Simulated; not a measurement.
A first try at vertical energies of changing the electron count of C2H7ClOSi, SMILES CO[SiH](C)Cl, using the program through its Python package.

`c2h7closi.xyz`
```text
12

C    -1.72810    0.47510   -0.20250
O    -1.04150    0.12680    0.93070
Si    0.59090    0.09740    0.85240
C     1.38800   -0.90920   -0.51230
Cl    1.24050    2.03170    0.63410
H    -1.55810    1.57000   -0.50310
H    -1.56480   -0.15260   -1.05350
H    -2.80260    0.47790    0.02650
H     1.15140   -0.36040    2.21190
H     0.99500   -0.54460   -1.46230
H     0.97870   -1.96150   -0.40900
H     2.42750   -0.90580   -0.47900
```

`c2h7closi_ip.py`:
```python
import dft


def energy_of(molecule, charge=0, unpaired=0):
    calc = molecule.calculation().basis('def2-SVP').correlation('mp2')
    if charge:
        calc = calc.charge(charge)
    if unpaired:
        calc = calc.spin('collinear', total=unpaired)
    return calc.run().report['free_energy_ev']

system = dft.Crystal.molecule_from_extxyz('c2h7closi.xyz')

parent = energy_of(system, 0, 0)
cation = energy_of(system, 1, 1)
print(f'E(N)   = {parent:.5f} eV')
print(f'E(N-1) = {cation:.5f} eV  (1 unpaired)')
print(f'vertical ionisation energy {cation - parent:.3f} eV')
```

```console
$ python c2h7closi_ip.py
Traceback (most recent call last):
  File "c2h7closi_ip.py", line 14, in <module>
    parent = energy_of(system, 0, 0)
  File "c2h7closi_ip.py", line 5, in energy_of
    calc = molecule.calculation().basis('def2-SVP').correlation('mp2')
           ~~~~~~~~~~~~~~~~~~~~~~~~~~~~^^^^^^^^^^^^
  ...
dft.errors.InputError: .basis: cutoff (an energy: a number in eV, or e.g. 30 * az.Ry) is a number, got 'def2-SVP'
```
(Library frames cut from the traceback.)

What is wrong, and how is it mended?

The fault: the basis name must go under gaussian=. The correction:

Script `c2h7closi_ip.py`:
```python
import dft


def energy_of(molecule, charge=0, unpaired=0):
    calc = (
        molecule.calculation()
        .basis(gaussian='def2-SVP')
        .correlation('mp2')
    )
    if charge:
        calc = calc.charge(charge)
    if unpaired:
        calc = calc.spin('collinear', total=unpaired)
    return calc.run().report['free_energy_ev']

system = dft.Crystal.molecule_from_extxyz('c2h7closi.xyz')

parent = energy_of(system, 0, 0)
cation = energy_of(system, 1, 1)
print(f'E(N)   = {parent:.5f} eV')
print(f'E(N-1) = {cation:.5f} eV  (1 unpaired)')
print(f'vertical ionisation energy {cation - parent:.3f} eV')
```

The mended script runs so:

```console
$ python c2h7closi_ip.py
E(N)   = -24586.58247 eV
E(N-1) = -24575.24136 eV  (1 unpaired)
vertical ionisation energy 11.341 eV
```

Caveats:
- Total energies depend on the basis set; only differences at equal settings carry meaning.
- The geometry is a force-field or estimated start, not a minimum of this method, and the basis set is short of its limit. All parts are taken at fixed geometry, without zero-point energy. At an unrelaxed start these energies can be a whole eV from those at the minimum, and a small affinity can change sign.
- Run time: 31 s on 1 thread of Arm Neoverse V2, on a shared host, peak memory 0.35 GiB.
